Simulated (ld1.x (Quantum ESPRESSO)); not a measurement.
# Pseudopotential generation for terbium: RRKJ, PBE

Aim: build the potential from the settings below, then test how well it stands in for the atom: other configurations, scattering, ghost states and the plane-wave cutoff that it needs.

Program: ld1.x (Quantum ESPRESSO) 7.5. Reference atom: PBE, scalar-relativistic, spherical and spin-unpolarised. All values are calculated.

## (1) Settings

Typed settings, in words:

* element: terbium (Tb, Z = 65)
* type: norm-conserving RRKJ (Kleinman–Bylander form)
* frozen core: [Kr] 4d10
* valence charge: 19
* reference configuration: 4f9 5s2 5p6 5d0 6s2 6p0
* partial waves: 5s (bound): rc 2.00 bohr; 5p (bound): rc 2.65 bohr; 5d (bound, empty): rc 2.30 bohr; 4f (bound): rc 1.45 bohr
* occupied shells without a wave: 6s
* local potential: all-electron potential smoothed inside 2.30 bohr (lloc = -2)
* core correction: Bessel-smoothed model core inside 1.30 bohr

An earlier all-electron run gives the scale for the radii.

All-electron outer shells of the reference configuration (PBE, scalar-relativistic, ld1.x):

```csv
shell,level (eV),outermost node (bohr),outermost maximum (bohr)
4p,-280.37,0.28,0.53
4d,-146.92,0.26,0.55
5s,-47.48,0.64,1.18
5p,-24.83,0.69,1.35
6s,-3.70,1.60,3.54
4f,-3.03,–,0.56
5d,-1.30,0.78,2.12
6p,-1.17,1.96,4.83
```

## (2) Generating the potential

File Tb.in:

```
 &input
   title='Tb', zed=65., rel=1, dft='PBE', iswitch=3,
   config='[Xe] 4f9 5d0 6s2 6p0',
   nld=4, rlderiv=2.90, eminld=-5.0, emaxld=5.0, deld=0.02
 /
 &inputp
   pseudotype=2, tm=.false., rho0=0.01, lloc=-2, rcloc=2.30,
   nlcc=.true., new_core_ps=.true., rcore=1.30,
   file_pseudopw='Tb.UPF', file_wfcaegen='ae.wfc', file_wfcncgen='nc.wfc', file_beta='beta', file_chi='chi'
 /
4
5S  1  0   2.00   0.00  2.00  2.00  0.0
5P  2  1   6.00   0.00  2.65  2.65  0.0
5D  3  2   0.00   0.00  2.30  2.30  0.0
4F  4  3   9.00   0.00  1.45  1.45  0.0
 &test
   configts(1)='4f9 5s2 5p6 5d0 6s2 6p0'
 /
```

Command:

```console
ld1.x < Tb.in > Tb.out
```

What the program wrote to Tb.out (without the banner and most projector matrices):

```text
     Program LD1 v.7.5
     --------------------------- All-electron run ----------------------------

     Tb
     scalar relativistic calculation

     atomic number is 65.00
     dft =PBE   lsd =0 sic =0 latt =0  beta=0.20 tr2=1.0E-14
     Exchange-correlation= PBE
                           (   1   4   3   4   0   0   0)
     mesh =1263 r(mesh) =  99.54529 a.u. xmin = -7.00 dx = 0.01250
     1 Ry =  13.60569312 eV, c = 137.03599908

     n l     nl                  e(Ry)          e(Ha)          e(eV)
     1 0     1S 1( 2.00)     -3811.8057     -1905.9029    -51862.2592
     2 0     2S 1( 2.00)      -631.8709      -315.9354     -8597.0414
     2 1     2P 1( 6.00)      -561.4285      -280.7143     -7638.6239
     3 0     3S 1( 2.00)      -140.1452       -70.0726     -1906.7726
     3 1     3P 1( 6.00)      -118.4253       -59.2126     -1611.2582
     4 0     4S 1( 2.00)       -27.7556       -13.8778      -377.6348
     4 1     4P 1( 6.00)       -20.6065       -10.3033      -280.3658
     3 2     3D 1(10.00)       -90.1443       -45.0722     -1226.4764
     5 0     5S 1( 2.00)        -3.4900        -1.7450       -47.4834
     5 1     5P 1( 6.00)        -1.8249        -0.9125       -24.8292
     4 2     4D 1(10.00)       -10.7983        -5.3992      -146.9188
     4 3     4F 1( 9.00)        -0.2226        -0.1113        -3.0293
     5 2     5D 1( 0.00)        -0.0956        -0.0478        -1.3001
     6 0     6S 1( 2.00)        -0.2723        -0.1361        -3.7045
     6 1     6P 1( 0.00)        -0.0861        -0.0431        -1.1719

     final scf error:  9.3E-15 reached in  29 iterations

     Etot =  -23417.890058 Ry,  -11708.945029 Ha, -318616.625721 eV

     Ekin =   25206.987023 Ry,   12603.493512 Ha,  342958.529995 eV
     Encl =  -57232.422066 Ry,  -28616.211033 Ha, -778686.771319 eV
     Eh   =    9119.289929 Ry,    4559.644965 Ha,  124074.260275 eV
     Exc  =    -511.744945 Ry,    -255.872472 Ha,   -6962.644673 eV

     normalization and overlap integrals

     s(1S/1S) =  1.000000  <r> =   0.0215  <r2> =    0.0006  r(max) =   0.0136
     s(2S/2S) =  1.000000  <r> =   0.0915  <r2> =    0.0099  r(max) =   0.0772
     s(2P/2P) =  1.000000  <r> =   0.0809  <r2> =    0.0080  r(max) =   0.0632
     s(3S/3S) =  1.000000  <r> =   0.2393  <r2> =    0.0655  r(max) =   0.2205
     s(3P/3P) =  1.000000  <r> =   0.2381  <r2> =    0.0657  r(max) =   0.2150
     s(4S/4S) =  1.000000  <r> =   0.5414  <r2> =    0.3309  r(max) =   0.5031
     s(4P/4P) =  1.000000  <r> =   0.5736  <r2> =    0.3743  r(max) =   0.5289
     s(3D/3D) =  1.000000  <r> =   0.2165  <r2> =    0.0551  r(max) =   0.1761
     s(5S/5S) =  1.000000  <r> =   1.3267  <r2> =    1.9829  r(max) =   1.1772
     s(5P/5P) =  1.000000  <r> =   1.5733  <r2> =    2.8232  r(max) =   1.3507
     s(4D/4D) =  1.000000  <r> =   0.6238  <r2> =    0.4517  r(max) =   0.5491
     s(4F/4F) =  1.000000  <r> =   0.9101  <r2> =    1.1651  r(max) =   0.5561
     s(5D/5D) =  1.000000  <r> =   3.4626  <r2> =   15.4701  r(max) =   2.1183
     s(6S/6S) =  1.000000  <r> =   4.1636  <r2> =   19.7612  r(max) =   3.5364
     s(6P/6P) =  1.000000  <r> =   5.9742  <r2> =   41.2636  r(max) =   4.8337

     ------------------------ End of All-electron run ------------------------

     --------------------- Generating NC pseudopotential ---------------------

      Generating local potential from pseudized AE potential:
      Matching radius rcloc =   2.3000
      Enforcing V''(0)=0 (lloc=-2)

      Local pseudo, rcloc= 2.283 Estimated cut-off energy=     6.22 Ry

      Computing core charge for nlcc:

       r > 1.30 : true rho core
      Core charge pseudized with two Bessel functions
      Integrated core pseudo-charge :   8.44

      Wfc   5S  rcut= 2.015  Estimated cut-off energy=       13.36 Ry
      Using 4 Bessel functions for this wfc, rho(0) = 0.010
      This function has    0 nodes for 0 < r <    2.015

      Wfc   5P  rcut= 2.653  Estimated cut-off energy=       26.31 Ry
      This function has    0 nodes for 0 < r <    2.653

      Wfc   5D  rcut= 2.283  Estimated cut-off energy=       44.13 Ry
      This function has    0 nodes for 0 < r <    2.283

      Wfc   4F  rcut= 1.456  Estimated cut-off energy=      140.34 Ry
      This function has    0 nodes for 0 < r <    1.456

     ------------------- End of pseudopotential generation -------------------

     [... the all-electron block is printed once more ...]


     Computing logarithmic derivative in   2.91358
     Computing logarithmic derivative in   2.91358
     Computing the partial wave expansion
     R is outside the sphere for l=    0 j= 0.00
     R is outside the sphere for l=    1 j= 0.00
     R is outside the sphere for l=    2 j= 0.00
     R is outside the sphere for l=    3 j= 0.00

     ---------------------- Testing the pseudopotential ----------------------

     Tb
     scalar relativistic calculation

     atomic number is 65.00   valence charge is 19.00
     dft =PBE   lsd =0 sic =0 latt =0  beta=0.20 tr2=1.0E-14
     mesh =1263 r(mesh) =  99.54529 xmin = -7.00 dx = 0.01250

     n l     nl             e AE (Ry)        e PS (Ry)    De AE-PS (Ry)
     4 3     4F   1( 9.00)       -0.22265       -0.22265        0.00000
     1 0     5S   1( 2.00)       -3.48997       -3.48997       -0.00000
     2 1     5P   1( 6.00)       -1.82491       -1.82491       -0.00000
     3 2     5D   1( 0.00)       -0.09556       -0.09556       -0.00000
     2 0     6S   1( 2.00)       -0.27228       -0.28999        0.01772  !
     3 1     6P   1( 0.00)       -0.08613       -0.08634        0.00021

     eps = 4.6E-15  iter = 19

     Etot =  -23417.890058 Ry,  -11708.945029 Ha, -318616.625721 eV
     Etotps =  -261.313909 Ry,    -130.656955 Ha,   -3555.356858 eV

     Ekin =     215.076741 Ry,     107.538370 Ha,    2926.268134 eV
     Encl =    -491.139099 Ry,    -245.569549 Ha,   -6682.287860 eV
     Ehrt =     233.843591 Ry,     116.921796 Ha,    3181.604144 eV
     Ecxc =     -44.510062 Ry,     -22.255031 Ha,    -605.590248 eV
     (Ecc =     -12.533710 Ry,      -6.266855 Ha,    -170.529818 eV)
     Epseu=    -174.585080 Ry,     -87.292540 Ha,   -2375.351029 eV

     ---------------------- End of pseudopotential test ----------------------
```

It took 4.3 s on 1 thread of Neoverse-V1, shared host. (Generation and the later configuration tests together.)

All-electron and pseudo partial waves u(r) = r·R(r), from the program's wave files:

| r (bohr) | 5p AE | 5p PS | 5d AE | 5d PS |
| --- | --- | --- | --- | --- |
| 0.132 | 0.2244 | 0.0221 | 0.1372 | 0.0009 |
| 0.265 | 0.0343 | 0.0865 | -0.0206 | 0.0071 |
| 0.398 | -0.4223 | 0.1858 | -0.1886 | 0.0231 |
| 0.530 | -0.3909 | 0.3081 | -0.2004 | 0.0517 |
| 0.663 | -0.0707 | 0.4419 | -0.1102 | 0.0941 |
| 0.795 | 0.2898 | 0.5719 | 0.0147 | 0.1485 |
| 0.928 | 0.5826 | 0.6878 | 0.1396 | 0.2124 |
| 1.060 | 0.7760 | 0.7784 | 0.2475 | 0.2800 |
| 1.193 | 0.8819 | 0.8392 | 0.3360 | 0.3470 |
| 1.325 | 0.9180 | 0.8671 | 0.4040 | 0.4072 |
| 1.458 | 0.9053 | 0.8643 | 0.4550 | 0.4576 |
| 1.590 | 0.8609 | 0.8350 | 0.4911 | 0.4951 |
| 1.723 | 0.7974 | 0.7849 | 0.5155 | 0.5202 |
| 1.855 | 0.7251 | 0.7215 | 0.5305 | 0.5343 |
| 1.988 | 0.6495 | 0.6503 | 0.5384 | 0.5403 |
| 2.120 | 0.5760 | 0.5779 | 0.5407 | 0.5412 |
| 2.252 | 0.5064 | 0.5079 | 0.5390 | 0.5390 |
| 2.385 | 0.4419 | 0.4425 | 0.5342 | 0.5342 |
| 2.518 | 0.3834 | 0.3835 | 0.5272 | 0.5272 |
| 2.650 | 0.3316 | 0.3316 | 0.5187 | 0.5187 |
| 2.782 | 0.2859 | 0.2859 | 0.5091 | 0.5091 |
| 2.915 | 0.2455 | 0.2455 | 0.4988 | 0.4988 |
| 3.048 | 0.2102 | 0.2102 | 0.4879 | 0.4879 |
| 3.180 | 0.1800 | 0.1800 | 0.4769 | 0.4769 |
| 3.312 | 0.1539 | 0.1539 | 0.4658 | 0.4658 |
| 3.445 | 0.1312 | 0.1312 | 0.4544 | 0.4544 |

(Part 1 of 2 ends here.)
